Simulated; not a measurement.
# SrO: levels of theory

Aim: for SrO, compare levels of theory.

Program: an electronic-structure code. Level of theory: DFT PBE, scalar-relativistic, plane waves, PAW, and further levels as typed in the inputs. These are calculated values, not measurements.

## Step 1: The system as given

The structure is cubic, space group Fm-3m (No. 225). Conventional cell: a = 5.160 Å, b = 5.160 Å, c = 5.160 Å, α = 90.00°, β = 90.00°, γ = 90.00°. Sr (site symmetry m-3m) is surrounded by 6 O at 2.58 Å. O (site symmetry m-3m) is surrounded by 6 Sr at 2.58 Å.

As a file:

```
CELL_PARAMETERS angstrom
0.00000 2.58000 2.58000
2.58000 0.00000 2.58000
2.58000 2.58000 0.00000
ATOMIC_POSITIONS crystal
Sr 0.00000 0.00000 0.00000
O 0.50000 0.50000 0.50000
```

## Step 2: Single point: SrO, no spin

The input, input.yaml:

```yaml
crystal:
  lattice:
    - [0.0, 2.58, 2.58]
    - [2.58, 0.0, 2.58]
    - [2.58, 2.58, 0.0]
  atoms:
    - { symbol: Sr, position: [0.0, 0.0, 0.0] }
    - { symbol: O, position: [0.5, 0.5, 0.5] }
scf:
  occupations: { method: gaussian, width: 0.03 }
output:
  eigenstates: { nscf_kmesh: { grid: [10, 10, 10] } }
hamiltonian:
  xc: pbe
kpoints:
  mp_grid: { grid: [8, 8, 8] }
```

Command:

```bash
$ dft run input.yaml --threads 4 --pin off --max-ram 10240MiB --backend cpu --events-out ev --progress --plain --runs-dir out
```

What it wrote, cut to the lines that bear on the results:

```text
Warning: RAYON_NUM_THREADS=4 ignored (pool sized by the plan → 4); use --threads N
[...]
Pseudopotentials: kind: paw
Pseudopotential: Sr, paw, valence charge 10, recommended cutoff 420 eV (normal), Sr.paw
Pseudopotential: O, paw, valence charge 6, recommended cutoff 420 eV (normal), O.paw
Functional definition: PBE
[...]
Crystal: 2 atoms, lattice volume = 34.347 Å³
Basis set: ecut = 420 eV, 645 PW (Γ)
Bands: 12, of which v1, the nominal top of the filled ones, is band 8 counted from 1 (7 counted from 0)
Symmetry: 48 space group operations
Space group: Fm-3m (ITA 225), of the structure as read, at distance tolerance 3.3e-5 Å
k-points: 29 of 512
[...]
SCF iter   1: F=—  HF=-4114.623870 eV  |F-HF|=—  |Δ(HF+E_count)|=         —  Δρ=3.88e-4  dr2=1.00e-5  ethr=1.77e-3  ⟨swp⟩=8.7  Hψ=2797  notcnv=0
[...]
SCF iter   7: F=-4114.624854 eV  HF=-4114.624854 eV  |F-HF|=1.93e-8  |Δ(HF+E_count)|=   1.18e-7  Δρ=7.74e-6  dr2=2.21e-8  ethr=6.25e-10  ⟨swp⟩=1.1  Hψ=894  notcnv=0
[...]
NSCF: frozen V_eff on 47 k-points
SCF converged after 7 iterations
Free energy (F): -4114.624854 eV
[...]
E sigma→0 (E₀):  -4114.624854 eV
Fermi energy:    9.481968 eV
[...]
--- Band table (eV; the first three rows and the last of 29) ---
  k-point 0: bands = ["-24.5210", "-7.2269", "-6.1708", "-6.1708", "-6.1708", "7.8231", "7.8231", "7.8231", "11.7554", "14.0595", "14.0595", "14.0595"]
[...]
```

It took 0.77 s on 4 threads of AMD EPYC 7R13 (Zen 3), shared host; peak memory 0.31 GiB.

## Step 3: Single point: LDA

input.yaml, as its differences from that of step 2:

```diff
@@ -13,3 +13,3 @@
 hamiltonian:
-  xc: pbe
+  xc: lda
 kpoints:
```

Command:

```bash
$ dft run input.yaml --threads 4 --pin off --max-ram 10240MiB --backend cpu --events-out ev --progress --plain --runs-dir out
```

What it wrote, cut to the lines that bear on the results:

```text
Warning: RAYON_NUM_THREADS=4 ignored (pool sized by the plan → 4); use --threads N
[...]
[... 3 set-up lines as earlier in the session ...]
Functional definition: SPW92
[...]
Crystal: 2 atoms, lattice volume = 34.347 Å³
Basis set: ecut = 420 eV, 645 PW (Γ)
Bands: 12, of which v1, the nominal top of the filled ones, is band 8 counted from 1 (7 counted from 0)
[... 2 set-up lines as earlier in the session ...]
k-points: 29 of 512
[...]
SCF iter   1: F=—  HF=-4002.817132 eV  |F-HF|=—  |Δ(HF+E_count)|=         —  Δρ=1.62e-2  dr2=9.24e-2  ethr=1.77e-3  ⟨swp⟩=8.5  Hψ=2729  notcnv=0
[...]
SCF iter   6: F=-4002.797130 eV  HF=-4002.797130 eV  |F-HF|=2.73e-12  |Δ(HF+E_count)|=   4.39e-9  Δρ=1.24e-6  dr2=2.12e-10  ethr=6.67e-11  ⟨swp⟩=1.1  Hψ=1076  notcnv=0
[...]
NSCF: frozen V_eff on 47 k-points
SCF converged after 6 iterations
Free energy (F): -4002.797130 eV
[...]
E sigma→0 (E₀):  -4002.797130 eV
Fermi energy:    8.985930 eV
[...]
--- Band table (eV; the first three rows and the last of 29) ---
  k-point 0: bands = ["-24.7306", "-7.3334", "-6.3953", "-6.3953", "-6.3953", "7.4040", "7.4040", "7.4040", "11.1391", "13.5471", "13.5471", "13.5471"]
[...]
```

Run time: 0.65 s. Hardware: 4 threads of AMD EPYC 7R13 (Zen 3), shared host; peak memory 0.3 GiB.

## Step 4: Single point: r2SCAN

input.yaml, as its differences from that of step 3:

```diff
@@ -13,3 +13,3 @@
 hamiltonian:
-  xc: lda
+  xc: r2scan
 kpoints:
```

Command:

```bash
$ dft run input.yaml --threads 4 --pin off --max-ram 10240MiB --backend cpu --events-out ev --progress --plain --runs-dir out
```

What it wrote, cut to the lines that bear on the results:

```text
Warning: RAYON_NUM_THREADS=4 ignored (pool sized by the plan → 4); use --threads N
[...]
[... 1 set-up line as earlier in the session ...]
Pseudopotential: Sr, paw, valence charge 10, recommended cutoff 500 eV (meta_gga), Sr.paw
Pseudopotential: O, paw, valence charge 6, recommended cutoff 500 eV (meta_gga), O.paw
Functional definition: r2SCAN
[...]
Crystal: 2 atoms, lattice volume = 34.347 Å³
Basis set: ecut = 500 eV, 893 PW (Γ), exchange–correlation on 108×108×108 points (64 copies of the dense FFT grid, shifted against one another)
Bands: 12, of which v1, the nominal top of the filled ones, is band 8 counted from 1 (7 counted from 0)
[... 2 set-up lines as earlier in the session ...]
k-points: 29 of 512
[...]
SCF iter   1: F=—  HF=-4126.975187 eV  |F-HF|=—  |Δ(HF+E_count)|=         —  Δρ=8.35e-3  dr2=3.24e-2  dr2_τ=5.58e-2  ethr=1.77e-3  ⟨swp⟩=8.6  Hψ=2788  notcnv=0
[...]
SCF iter   7: F=-4127.055323 eV  HF=-4127.055324 eV  |F-HF|=3.16e-8  |Δ(HF+E_count)|=   1.30e-8  Δρ=1.07e-5  dr2=4.06e-8  dr2_τ=1.25e-9  ethr=6.25e-10  ⟨swp⟩=3.4  Hψ=1193  notcnv=0
[...]
NSCF: frozen V_eff on 47 k-points
SCF converged after 7 iterations
Free energy (F): -4127.055323 eV
[...]
E sigma→0 (E₀):  -4127.055323 eV
Fermi energy:    9.393555 eV
[...]
--- Band table (eV; the first three rows and the last of 29) ---
  k-point 0: bands = ["-25.8822", "-8.5003", "-6.9136", "-6.9136", "-6.9136", "7.4938", "7.4938", "7.4938", "12.0826", "14.3086", "14.3086", "14.3086"]
[...]
```

Run time: 0.99 s. Hardware: 4 threads of AMD EPYC 7R13 (Zen 3), shared host; peak memory 0.38 GiB.

## Step 5: Results

| step | level | volume (Å³/atom) | pressure (GPa) | energy (eV) | gap on the mesh (eV) | time |
| --- | --- | --- | --- | --- | --- | --- |
| 2 | PBE | 17.17 | n/a | -4114.625 | 3.32 | 0.77 s |
| 3 | LDA | 17.17 | n/a | -4002.797 | 3.16 | 0.65 s |
| 4 | r2SCAN | 17.17 | n/a | -4127.055 | 3.80 | 0.99 s |

Totals of different systems or levels have different zeros; only balanced differences at one level mean anything.

The gap on the mesh runs from 3.16 eV with LDA to 3.80 eV with r2SCAN.

These are semilocal Kohn-Sham gaps, which aren't the measured quantity. Such gaps usually fall short of the measured ones.
